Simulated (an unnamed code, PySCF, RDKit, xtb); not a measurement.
# CH6BFN+: a search for the lowest isomer, part 2 of 3

Only the formula CH6BFN+ is given (charge +1). Aim: find the structure of lowest free energy at 298.15 K, then its properties.

xtb, the unnamed code and PySCF; isolated molecules. Earlier steps stand in the parts before.

### 5 Third filter: density-functional geometries

3 candidates are relaxed at B3LYP-D3(BJ)/def2-SVP (chosen among the lowest in one piece). The first, c750a:

File input.yaml:

```yaml
crystal:
  periodic: [false, false, false]
  atoms:
    - {symbol: C, position_ang: [-0.874264, 0.002321, 1.397337]}
    - {symbol: B, position_ang: [0.623133, 0.244935, 1.134197]}
    - {symbol: F, position_ang: [1.509255, -0.645638, 0.833556]}
    - {symbol: N, position_ang: [1.273836, 1.668757, 1.214045]}
    - {symbol: H, position_ang: [-1.497278, 0.891242, 1.392307]}
    - {symbol: H, position_ang: [-1.290936, -0.715174, 0.689295]}
    - {symbol: H, position_ang: [-1.014617, -0.479557, 2.369469]}
    - {symbol: H, position_ang: [1.451882, 2.015543, 0.263155]}
    - {symbol: H, position_ang: [0.696419, 2.358818, 1.703525]}
    - {symbol: H, position_ang: [2.189067, 1.606430, 1.678033]}
basis:
  gaussian:
    orbitals: def2-SVP
total_charge: 1
hamiltonian:
  xc: {name: B3LYP}
  dispersion: d3bj
scf:
  lower_state_search: off
relax:
  f_tol: 0.003
```

Run with:

```bash
$ dft run input.yaml --threads 2 --pin off --max-ram 4350MiB --events-out events.jsonl --progress --plain --runs-dir runs
```

Log:

```text
Warning: RAYON_NUM_THREADS=2 ignored (pool sized by the plan → 2); use --threads N
The last accepted step is kept in runs//last_step.txt (removed where the run ends without a failure and the disk answers)
Functional definition: B3LYP
  name "B3LYP"
  parameter a0 = 0.2
  parameter ax = 0.72
  parameter ac = 0.81
  exchange = (1 - a0 - ax)*slater_x + ax*b88_x + a0*exact_x
  correlation = (1 - ac)*vwn_rpa_c + ac*lyp_c
these checks for a lower state are left out or cut short: stability, starts, cluster_reference, orbital_swaps, neighbouring_geometries, increment
954 factors; integrals over basis functions are off by at most 4.5e-4 eV
mean field evaluation 1: about -5994.5480 eV, gradient 8.8e1 eV
mean field evaluation 2: about -5987.3150 eV, gradient 1.1e2 eV
mean field evaluation 4: about -6009.3590 eV, gradient 4.1e0 eV
mean field evaluation 8: about -6009.3884 eV, gradient 4.3e-2 eV
mean field -6009.38844552 eV, -220.8409520632 hartree, gradient 3.8e-6 eV, S^2 0.000000; 0 other end points of the search recorded, 0 dependent functions left out
the calculation of the forces begins
reference -6009.38865803 eV, -220.8409598727 hartree; 16, 16 occupied and 70, 70 virtual orbitals, 954 factors
relax step   1: F+E_penalty+E_count = -6009.63187837 eV  Δ(F+E_penalty+E_count) = +0.000e0 eV  max|allowed force component| = 6.621e-1 eV/Å  Δτ_max = 0.0000 Å  (13 SCF iters, accepted)
these checks for a lower state are left out or cut short: stability, starts, cluster_reference, orbital_swaps, neighbouring_geometries, increment
954 factors; integrals over basis functions are off by at most 4.6e-4 eV
mean field evaluation 16: about -6009.4082 eV, gradient 1.2e0 eV
mean field -6009.40979283 eV, -220.8417365624 hartree, gradient 1.3e-6 eV, S^2 0.000000; 0 other end points of the search recorded, 0 dependent functions left out
the calculation of the forces begins
reference -6009.41000545 eV, -220.8417443759 hartree; 16, 16 occupied and 70, 70 virtual orbitals, 954 factors
relax step   2: F+E_penalty+E_count = -6009.65324475 eV  Δ(F+E_penalty+E_count) = -2.137e-2 eV  max|allowed force component| = 2.772e-1 eV/Å  Δτ_max = 0.0214 Å  (18 SCF iters, accepted)
these checks for a lower state are left out or cut short: stability, starts, cluster_reference, orbital_swaps, neighbouring_geometries, increment
954 factors; integrals over basis functions are off by at most 4.7e-4 eV
mean field -6009.41285407 eV, -220.8418490606 hartree, gradient 1.3e-6 eV, S^2 0.000000; 0 other end points of the search recorded, 0 dependent functions left out
the calculation of the forces begins
reference -6009.41306665 eV, -220.8418568731 hartree; 16, 16 occupied and 70, 70 virtual orbitals, 954 factors
relax step   3: F+E_penalty+E_count = -6009.65609482 eV  Δ(F+E_penalty+E_count) = -2.850e-3 eV  max|allowed force component| = 4.208e-2 eV/Å  Δτ_max = 0.0146 Å  (18 SCF iters, accepted)
[... from here on, the SCF cycles and remarks between the steps are left out ...]
relax step   4: F+E_penalty+E_count = -6009.65627418 eV  Δ(F+E_penalty+E_count) = -1.794e-4 eV  max|allowed force component| = 5.732e-2 eV/Å  Δτ_max = 0.0099 Å  (18 SCF iters, accepted)
relax step   5: F+E_penalty+E_count = -6009.65628615 eV  Δ(F+E_penalty+E_count) = -1.196e-5 eV  max|allowed force component| = 5.812e-2 eV/Å  Δτ_max = 0.0289 Å  (17 SCF iters, accepted)
relax step   6: F+E_penalty+E_count = -6009.65697506 eV  Δ(F+E_penalty+E_count) = -6.889e-4 eV  max|allowed force component| = 2.093e-2 eV/Å  Δτ_max = 0.0123 Å  (18 SCF iters, accepted)
relax step   7: F+E_penalty+E_count = -6009.65790943 eV  Δ(F+E_penalty+E_count) = -9.344e-4 eV  max|allowed force component| = 3.254e-2 eV/Å  Δτ_max = 0.0556 Å  (18 SCF iters, accepted)
relax step   8: F+E_penalty+E_count = -6009.63213624 eV  Δ(F+E_penalty+E_count) = +2.577e-2 eV  max|allowed force component| = 8.672e-1 eV/Å  Δτ_max = 0.1984 Å  (17 SCF iters, rejected (line search))
relax step   9: F+E_penalty+E_count = -6009.65884522 eV  Δ(F+E_penalty+E_count) = -9.358e-4 eV  max|allowed force component| = 4.527e-2 eV/Å  Δτ_max = 0.0521 Å  (17 SCF iters, accepted)
relax step  10: F+E_penalty+E_count = -6009.65752762 eV  Δ(F+E_penalty+E_count) = +1.318e-3 eV  max|allowed force component| = 2.483e-1 eV/Å  Δτ_max = 0.0980 Å  (17 SCF iters, rejected (line search))
relax step  11: F+E_penalty+E_count = -6009.65422120 eV  Δ(F+E_penalty+E_count) = +4.624e-3 eV  max|allowed force component| = 6.813e-1 eV/Å  Δτ_max = 0.0435 Å  (18 SCF iters, rejected (line search))
relax step  12: F+E_penalty+E_count = -6009.65921861 eV  Δ(F+E_penalty+E_count) = -3.734e-4 eV  max|allowed force component| = 1.878e-2 eV/Å  Δτ_max = 0.0218 Å  (17 SCF iters, accepted)
relax step  13: F+E_penalty+E_count = -6009.65975132 eV  Δ(F+E_penalty+E_count) = -5.327e-4 eV  max|allowed force component| = 5.839e-2 eV/Å  Δτ_max = 0.0488 Å  (17 SCF iters, accepted)
relax step  14: F+E_penalty+E_count = -6009.65988148 eV  Δ(F+E_penalty+E_count) = -1.302e-4 eV  max|allowed force component| = 8.734e-2 eV/Å  Δτ_max = 0.0336 Å  (17 SCF iters, accepted)
relax step  15: F+E_penalty+E_count = -6009.65983911 eV  Δ(F+E_penalty+E_count) = +4.237e-5 eV  max|allowed force component| = 9.506e-2 eV/Å  Δτ_max = 0.0275 Å  (17 SCF iters, rejected (line search))
relax step  16: F+E_penalty+E_count = -6009.66030729 eV  Δ(F+E_penalty+E_count) = -4.258e-4 eV  max|allowed force component| = 2.132e-2 eV/Å  Δτ_max = 0.0137 Å  (18 SCF iters, accepted)
relax step  17: F+E_penalty+E_count = -6009.66048635 eV  Δ(F+E_penalty+E_count) = -1.791e-4 eV  max|allowed force component| = 4.590e-2 eV/Å  Δτ_max = 0.0261 Å  (18 SCF iters, accepted)
relax step  18: F+E_penalty+E_count = -6009.66067543 eV  Δ(F+E_penalty+E_count) = -1.891e-4 eV  max|allowed force component| = 4.635e-2 eV/Å  Δτ_max = 0.0398 Å  (17 SCF iters, accepted)
relax step  19: F+E_penalty+E_count = -6009.66075742 eV  Δ(F+E_penalty+E_count) = -8.198e-5 eV  max|allowed force component| = 3.580e-2 eV/Å  Δτ_max = 0.0221 Å  (17 SCF iters, accepted)
relax step  20: F+E_penalty+E_count = -6009.66084693 eV  Δ(F+E_penalty+E_count) = -8.951e-5 eV  max|allowed force component| = 2.223e-2 eV/Å  Δτ_max = 0.0110 Å  (18 SCF iters, accepted)
relax step  21: F+E_penalty+E_count = -6009.66092711 eV  Δ(F+E_penalty+E_count) = -8.018e-5 eV  max|allowed force component| = 7.995e-3 eV/Å  Δτ_max = 0.0172 Å  (18 SCF iters, accepted)
relax step  22: F+E_penalty+E_count = -6009.66087840 eV  Δ(F+E_penalty+E_count) = +4.872e-5 eV  max|allowed force component| = 6.317e-2 eV/Å  Δτ_max = 0.0377 Å  (17 SCF iters, rejected (line search))
relax step  23: F+E_penalty+E_count = -6009.66098117 eV  Δ(F+E_penalty+E_count) = -5.405e-5 eV  max|allowed force component| = 1.950e-2 eV/Å  Δτ_max = 0.0184 Å  (17 SCF iters, accepted)
relax step  24: F+E_penalty+E_count = -6009.66104736 eV  Δ(F+E_penalty+E_count) = -6.619e-5 eV  max|allowed force component| = 3.684e-2 eV/Å  Δτ_max = 0.0516 Å  (18 SCF iters, accepted)
relax step  25: F+E_penalty+E_count = -6009.66110523 eV  Δ(F+E_penalty+E_count) = -5.787e-5 eV  max|allowed force component| = 2.582e-2 eV/Å  Δτ_max = 0.0106 Å  (18 SCF iters, accepted)
relax step  26: F+E_penalty+E_count = -6009.66114826 eV  Δ(F+E_penalty+E_count) = -4.303e-5 eV  max|allowed force component| = 1.918e-2 eV/Å  Δτ_max = 0.0095 Å  (18 SCF iters, accepted)
relax step  27: F+E_penalty+E_count = -6009.66122749 eV  Δ(F+E_penalty+E_count) = -7.923e-5 eV  max|allowed force component| = 2.144e-2 eV/Å  Δτ_max = 0.0345 Å  (17 SCF iters, accepted)
relax step  28: F+E_penalty+E_count = -6009.66126172 eV  Δ(F+E_penalty+E_count) = -3.423e-5 eV  max|allowed force component| = 2.019e-2 eV/Å  Δτ_max = 0.0152 Å  (18 SCF iters, accepted)
relax step  29: F+E_penalty+E_count = -6009.66124920 eV  Δ(F+E_penalty+E_count) = +1.252e-5 eV  max|allowed force component| = 3.737e-2 eV/Å  Δτ_max = 0.0243 Å  (17 SCF iters, rejected (line search))
relax step  30: F+E_penalty+E_count = -6009.66127673 eV  Δ(F+E_penalty+E_count) = -1.501e-5 eV  max|allowed force component| = 2.568e-2 eV/Å  Δτ_max = 0.0119 Å  (18 SCF iters, accepted)
relax step  31: F+E_penalty+E_count = -6009.66131599 eV  Δ(F+E_penalty+E_count) = -3.926e-5 eV  max|allowed force component| = 9.784e-3 eV/Å  Δτ_max = 0.0197 Å  (17 SCF iters, accepted)
relax step  32: F+E_penalty+E_count = -6009.66132481 eV  Δ(F+E_penalty+E_count) = -8.822e-6 eV  max|allowed force component| = 9.660e-3 eV/Å  Δτ_max = 0.0072 Å  (12 SCF iters, accepted)
relax step  33: F+E_penalty+E_count = -6009.66133565 eV  Δ(F+E_penalty+E_count) = -1.084e-5 eV  max|allowed force component| = 6.391e-3 eV/Å  Δτ_max = 0.0142 Å  (18 SCF iters, accepted)
relax step  34: F+E_penalty+E_count = -6009.66134178 eV  Δ(F+E_penalty+E_count) = -6.133e-6 eV  max|allowed force component| = 7.909e-3 eV/Å  Δτ_max = 0.0161 Å  (18 SCF iters, accepted)
relax step  35: F+E_penalty+E_count = -6009.66134491 eV  Δ(F+E_penalty+E_count) = -3.122e-6 eV  max|allowed force component| = 5.014e-3 eV/Å  Δτ_max = 0.0066 Å  (12 SCF iters, accepted)
relax step  36: F+E_penalty+E_count = -6009.66134049 eV  Δ(F+E_penalty+E_count) = +4.413e-6 eV  max|allowed force component| = 1.701e-2 eV/Å  Δτ_max = 0.0150 Å  (18 SCF iters, rejected (line search))
relax step  37: F+E_penalty+E_count = -6009.66134919 eV  Δ(F+E_penalty+E_count) = -4.280e-6 eV  max|allowed force component| = 5.036e-3 eV/Å  Δτ_max = 0.0075 Å  (13 SCF iters, accepted)
relax step  38: F+E_penalty+E_count = -6009.66135492 eV  Δ(F+E_penalty+E_count) = -5.735e-6 eV  max|allowed force component| = 6.323e-3 eV/Å  Δτ_max = 0.0173 Å  (18 SCF iters, accepted)
relax step  39: F+E_penalty+E_count = -6009.66135718 eV  Δ(F+E_penalty+E_count) = -2.259e-6 eV  max|allowed force component| = 6.377e-3 eV/Å  Δτ_max = 0.0070 Å  (12 SCF iters, accepted)
relax step  40: F+E_penalty+E_count = -6009.66136081 eV  Δ(F+E_penalty+E_count) = -3.629e-6 eV  max|allowed force component| = 5.150e-3 eV/Å  Δτ_max = 0.0115 Å  (18 SCF iters, accepted)
relax step  41: F+E_penalty+E_count = -6009.66136282 eV  Δ(F+E_penalty+E_count) = -2.015e-6 eV  max|allowed force component| = 3.813e-3 eV/Å  Δτ_max = 0.0069 Å  (12 SCF iters, accepted)
relax step  42: F+E_penalty+E_count = -6009.66136378 eV  Δ(F+E_penalty+E_count) = -9.525e-7 eV  max|allowed force component| = 2.758e-3 eV/Å  Δτ_max = 0.0037 Å  (12 SCF iters, accepted)
relax step  43: F+E_penalty+E_count = -6009.66135555 eV  Δ(F+E_penalty+E_count) = +8.224e-6 eV  max|allowed force component| = 1.277e-2 eV/Å  Δτ_max = 0.0125 Å  (18 SCF iters, rejected (line search))
these checks for a lower state are left out or cut short: stability, starts, cluster_reference, orbital_swaps, neighbouring_geometries, increment
954 factors; integrals over basis functions are off by at most 5.8e-4 eV
mean field -6009.41746982 eV, -220.8420186865 hartree, gradient 1.3e-6 eV, S^2 0.000000; 0 other end points of the search recorded, 0 dependent functions left out
the calculation of the forces begins
reference -6009.41768388 eV, -220.8420265532 hartree; 16, 16 occupied and 70, 70 virtual orbitals, 954 factors
relax step  44: F+E_penalty+E_count = -6009.66136435 eV  Δ(F+E_penalty+E_count) = -5.693e-7 eV  max|allowed force component| = 1.144e-3 eV/Å  Δτ_max = 0.0026 Å  (12 SCF iters, accepted)
Total energy: -6009.66157841 eV, -220.8509895116 hartree
Atom 0 at    -0.881209     0.024399     1.334725 Å, force    -0.000855    -0.000538     0.000552 eV/Å
Atom 1 at     0.638240     0.212574     1.269654 Å, force     0.001144    -0.000058    -0.000179 eV/Å
Atom 2 at     1.550229    -0.713681     1.270992 Å, force    -0.000401     0.000485     0.000014 eV/Å
Atom 3 at     1.286341     1.648683     1.194629 Å, force     0.000510     0.000743     0.000180 eV/Å
Atom 4 at    -1.483018     0.941800     1.274431 Å, force     0.000065    -0.000017    -0.000056 eV/Å
Atom 5 at    -1.196009    -0.666690     0.531139 Å, force     0.000109     0.000261     0.000115 eV/Å
Atom 6 at    -1.132418    -0.502423     2.275207 Å, force     0.000117     0.000204    -0.000468 eV/Å
Atom 7 at     0.977921     2.149342     0.346218 Å, force     0.000162    -0.000414     0.000593 eV/Å
Atom 8 at     0.989118     2.234665     1.990428 Å, force     0.000087    -0.000469    -0.000726 eV/Å
Atom 9 at     2.317303     1.619008     1.187496 Å, force    -0.000937    -0.000197    -0.000025 eV/Å
Dipole moment:     0.160110     1.102843    -0.044029 e Å
Checks for a lower state left out: stability, starts, cluster_reference, orbital_swaps, neighbouring_geometries, increment
```

It took 66 s on 2 threads of Arm Neoverse V1, shared host.

Energy change by step (eV): 0.0000, -0.0214, -0.0242, -0.0244, -0.0244, -0.0251, -0.0260, -0.0003, -0.0270, -0.0256, -0.0223, -0.0273, -0.0279, -0.0280, -0.0280, -0.0284, -0.0286, -0.0288, -0.0289, -0.0290, -0.0290, -0.0290, -0.0291, -0.0292, -0.0292, -0.0293, -0.0293, -0.0294, -0.0294, -0.0294.

After the run. Bond lengths: C1–B2 1.532 Å, B2–F3 1.300 Å, B2–N4 1.577 Å, C1–H5 1.099 Å, C1–H6 1.106 Å, C1–H7 1.107 Å, N4–H8 1.032 Å, N4–H9 1.032 Å, N4–H10 1.031 Å. Some angles: C1–B2–F3 127.5°, C1–B2–N4 121.4°, F3–B2–N4 111.1°, B2–C1–H5 116.0°, B2–C1–H6 109.2°, B2–C1–H7 108.6°, B2–N4–H8 111.0°, B2–N4–H9 111.2°, B2–N4–H10 112.6°, H5–C1–H6 109.0°.

### 6 After refinement

| label | spin | r2SCAN-D4/def2-SVP (kcal/mol) | B3LYP-D3(BJ)/def2-SVP, relaxed (kcal/mol) | time | note |
| --- | --- | --- | --- | --- | --- |
| c750a | singlet | 0.0 | 0.0 | 66 s |  |
| c967a | singlet | 0.2 | 0.0 | 53 s | same minimum as c750a |
| c187a | singlet | 23.0 | 20.0 | 29 s |  |

c750a: Bond lengths: C1–B2 1.532 Å, B2–F3 1.300 Å, B2–N4 1.577 Å, C1–H5 1.099 Å, C1–H6 1.106 Å, C1–H7 1.107 Å, N4–H8 1.032 Å, N4–H9 1.032 Å, N4–H10 1.031 Å. Some angles: C1–B2–F3 127.5°, C1–B2–N4 121.4°, F3–B2–N4 111.1°, B2–C1–H5 116.0°, B2–C1–H6 109.2°, B2–C1–H7 108.6°, B2–N4–H8 111.0°, B2–N4–H9 111.2°, B2–N4–H10 112.6°, H5–C1–H6 109.0°.

c967a: Bond lengths: C1–B2 1.532 Å, B2–F3 1.300 Å, B2–N4 1.577 Å, C1–H5 1.105 Å, C1–H6 1.099 Å, C1–H7 1.108 Å, N4–H8 1.032 Å, N4–H9 1.031 Å, N4–H10 1.032 Å. Some angles: C1–B2–F3 127.5°, C1–B2–N4 121.4°, F3–B2–N4 111.1°, B2–C1–H5 109.5°, B2–C1–H6 115.9°, B2–C1–H7 108.3°, B2–N4–H8 110.8°, B2–N4–H9 112.6°, B2–N4–H10 111.4°, H5–C1–H6 109.2°.

c187a: Bond lengths: B2–F3 1.290 Å, C1–N4 1.521 Å, B2–N4 1.545 Å, C1–H5 1.097 Å, C1–H6 1.097 Å, N4–H7 1.031 Å, N4–H8 1.031 Å, B2–H9 1.193 Å, C1–H10 1.097 Å. Some angles: F3–B2–N4 114.6°, C1–N4–B2 111.0°, F3–B2–H9 126.0°, N4–B2–H9 119.4°, C1–N4–H7 109.0°, C1–N4–H8 109.5°, B2–N4–H7 110.1°, B2–N4–H8 110.3°, N4–C1–H5 108.7°, N4–C1–H6 108.8°.

### 7 Vibrations and thermal terms

The lowest few in one piece go on as finalists. Harmonic vibrations at B3LYP-D3(BJ)/def2-SVP test each finalist and give the zero-point energy and the thermal terms. The first, c750a:

File input.yaml:

```yaml
crystal:
  periodic: [false, false, false]
  atoms:
    - {symbol: C, position_ang: [-0.881209, 0.024399, 1.334725]}
    - {symbol: B, position_ang: [0.638240, 0.212574, 1.269654]}
    - {symbol: F, position_ang: [1.550229, -0.713681, 1.270992]}
    - {symbol: "N", position_ang: [1.286341, 1.648683, 1.194629]}
    - {symbol: H, position_ang: [-1.483018, 0.941800, 1.274431]}
    - {symbol: H, position_ang: [-1.196009, -0.666690, 0.531139]}
    - {symbol: H, position_ang: [-1.132418, -0.502423, 2.275207]}
    - {symbol: H, position_ang: [0.977921, 2.149342, 0.346218]}
    - {symbol: H, position_ang: [0.989118, 2.234665, 1.990428]}
    - {symbol: H, position_ang: [2.317303, 1.619008, 1.187496]}
basis:
  gaussian:
    orbitals: def2-SVP
total_charge: 1
hamiltonian:
  xc: {name: B3LYP}
  dispersion: d3bj
scf:
  lower_state_search: "off"
phonons: {}
```

Run with:

```bash
$ dft run input.yaml --threads 2 --pin off --max-ram 4350MiB --events-out events.jsonl --progress --plain --runs-dir runs
```

Log, cut to the lines that bear on the results:

```text
Warning: RAYON_NUM_THREADS=2 ignored (pool sized by the plan → 2); use --threads N
[... 2 set-up lines as earlier in the session ...]
[...]
958 factors; integrals over basis functions are off by at most 5.1e-4 eV
[...]
mean field -6009.41746208 eV, -220.8420184020 hartree, gradient 3.0e-6 eV, S^2 0.000000; 0 other end points of the search recorded, 0 dependent functions left out
[...]
Atom 9 at     2.317303     1.619008     1.187496 Å, force    -0.000924    -0.000194    -0.000027 eV/Å
Dipole moment:     0.160110     1.102843    -0.044029 e Å
Vibrations: 13.91 79.47 306.25 406.95 410.91 665.99 731.56 843.54 914.29 981.65 1099.50 1311.30 1410.16 1416.26 1423.93 1504.87 1600.03 1601.43 3023.12 3085.28 3148.38 3374.79 3457.57 3470.46 cm⁻¹, zero-point energy 2.249173 eV
Checks for a lower state left out: stability, starts, cluster_reference, orbital_swaps, neighbouring_geometries, increment
```

Wall time 67 s (2 threads of Arm Neoverse V1, shared host).

### 8 Zero-point energy and free-energy terms

At 298.15 K and 1 atm, ideal gas, rigid rotor and harmonic oscillator:

| label | SMILES | spin | point group | lowest mode (cm⁻¹) | zero-point (kcal/mol) | G − E (kcal/mol) |
| --- | --- | --- | --- | --- | --- | --- |
| c750a | CB([NH3+])F | singlet | C1 | 14 | 51.9 | 32.8 |
| c187a | C[NH2+]BF | singlet | C1 | 49 | 52.8 | 34.5 |

Chiral structures get −RT ln 2 for their mirror image.

### 9 The final energy

Single points at CCSD(T)/def2-TZVP on the refined geometries decide the order.

c750a, CCSD(T)/def2-TZVP:

Changes to input.yaml since step 7:

```diff
@@ -1 +1,4 @@
+basis:
+  gaussian:
+    orbitals: def2-TZVP
 crystal:
@@ -13,11 +16,5 @@
     - {symbol: H, position_ang: [2.317303, 1.619008, 1.187496]}
-basis:
-  gaussian:
-    orbitals: def2-SVP
 total_charge: 1
-hamiltonian:
-  xc: {name: B3LYP}
-  dispersion: d3bj
-scf:
-  lower_state_search: "off"
-phonons: {}
+correlation:
+  method: ccsd_t
+  frozen_orbitals: {B: 1, "N": 1, C: 1, H: 0, F: 1}
```

Run with:

```bash
$ dft run input.yaml --threads 2 --pin off --max-ram 4350MiB --events-out events.jsonl --progress --plain --runs-dir runs
```

Log, cut to the lines that bear on the results:

```text
Warning: RAYON_NUM_THREADS=2 ignored (pool sized by the plan → 2); use --threads N
Functional definition: HF
  name "HF"
[...]
1101 factors; integrals over basis functions are off by at most 1.3e-3 eV
[...]
mean field -5983.52542581 eV, -219.8905036193 hartree, gradient 2.3e-6 eV, S^2 0.000000; 0 other end points of the search recorded, 0 dependent functions left out
4 core orbitals not correlated: weight in the atoms' cores, before any rotation towards them, 1.000 or more for the frozen orbitals, at most 0.000 for the correlated occupied ones
reference -5983.52542581 eV, -219.8905036193 hartree; 12, 12 occupied and 144, 144 virtual orbitals, 1101 factors
second order -19.52296591 eV of doubles, -0.00000000 eV of singles
cycle   1  -19.92387073 eV  change   -4.0e-1 eV  update   8.6e-2
[...]
cycle   9  -20.41667154 eV  change   -1.2e-5 eV  update   1.3e-5
perturbative correction -0.66158641 eV, -0.0243128523 hartree
Total energy: -6004.60368376 eV, -220.6651153117 hartree
```

Run time: 32 s. Hardware: 2 threads of Arm Neoverse V1, shared host; peak memory 1.4 GiB.

(Part 2 of 3 ends here.)
